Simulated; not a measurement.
# MnNbP (Pnma): magnetic orders compared

Method: DFT PBE, scalar-relativistic, plane waves, PAW.

## Step 1: Starting point

It takes space group Pnma (No. 62, orthorhombic). Conventional cell: a = 6.166 Å, b = 3.584 Å, c = 7.144 Å, α = 90.00°, β = 90.00°, γ = 90.00°. Mn (site symmetry m) is surrounded by 4 P at 2.29 to 2.39 Å and 2 Mn at 2.63 Å. Around Nb (site symmetry m) lie 5 P at 2.59 to 2.63 Å and 6 Mn at 2.82 to 2.91 Å. Around P (site symmetry m) lie 4 Mn at 2.29 to 2.39 Å and 5 Nb at 2.59 to 2.63 Å.

Structure file:

```cif
data_structure
_symmetry_space_group_name_H-M 'Pnma'
_symmetry_Int_Tables_number 62
_cell_length_a 6.1663
_cell_length_b 3.5838
_cell_length_c 7.1442
_cell_angle_alpha 90.000
_cell_angle_beta 90.000
_cell_angle_gamma 90.000
_cell_volume 157.88
loop_
_atom_site_label
_atom_site_type_symbol
_atom_site_symmetry_multiplicity
_atom_site_Wyckoff_symbol
_atom_site_fract_x
_atom_site_fract_y
_atom_site_fract_z
_atom_site_occupancy
Mn1 Mn 4 c 0.85982 0.75000 0.44177 1
Nb1 Nb 4 c 0.52791 0.25000 0.32549 1
P1 P 4 c 0.27225 0.25000 0.87268 1
```

An earlier run at PBE left this cell at 13.157 Å³/atom and -0.01 GPa (6×10×6 mesh).

## Step 2: Antiferromagnetic, in the primitive chemical cell

Contents of input.yaml:

```yaml
crystal:
  lattice:
    - [6.1662959325, 0.0, 0.0]
    - [0.0, 3.5837973934, 0.0]
    - [0.0, 0.0, 7.1442254224]
  atoms:
    - { symbol: Mn, position: [0.8598195554, 0.75, 0.4417683071], spin: 3.5 }
    - { symbol: Mn, position: [0.1401804446, 0.25, 0.5582316929], spin: -3.5 }
    - { symbol: Mn, position: [0.3598195554, 0.75, 0.0582316929], spin: 3.5 }
    - { symbol: Mn, position: [0.6401804446, 0.25, 0.9417683071], spin: -3.5 }
    - { symbol: Nb, position: [0.5279138215, 0.25, 0.3254930907] }
    - { symbol: Nb, position: [0.4720861785, 0.75, 0.6745069093] }
    - { symbol: Nb, position: [0.0279138215, 0.25, 0.1745069093] }
    - { symbol: Nb, position: [0.9720861785, 0.75, 0.8254930907] }
    - { symbol: P, position: [0.2722500257, 0.25, 0.8726792709] }
    - { symbol: P, position: [0.7277499743, 0.75, 0.1273207291] }
    - { symbol: P, position: [0.7722500257, 0.25, 0.6273207291] }
    - { symbol: P, position: [0.2277499743, 0.75, 0.3726792709] }
basis:
  ecutwfc: 420
  ecutrho_ratio: 4
kpoints:
  mp_grid: { grid: [6, 10, 6] }
hamiltonian:
  xc: pbe
scf:
  occupations: { method: gaussian, width: 0.05 }
  lower_state_search: "off"
output:
  forces: true
  stress: true
  eigenvalues: true
  populations: true
magnetization:
  spin_polarized: true
```

On the command line:

```console
> dft run input.yaml --threads 4 --pin off --max-ram 10240MiB --backend cpu --events-out ev --progress --plain --runs-dir out
```

**Question.** How long does this run take on 4 threads of Intel Xeon at 2.50GHz (Skylake/Cascade Lake), shared host, and how much memory does it need?

About 5.3 min, with a peak of 2 GiB.
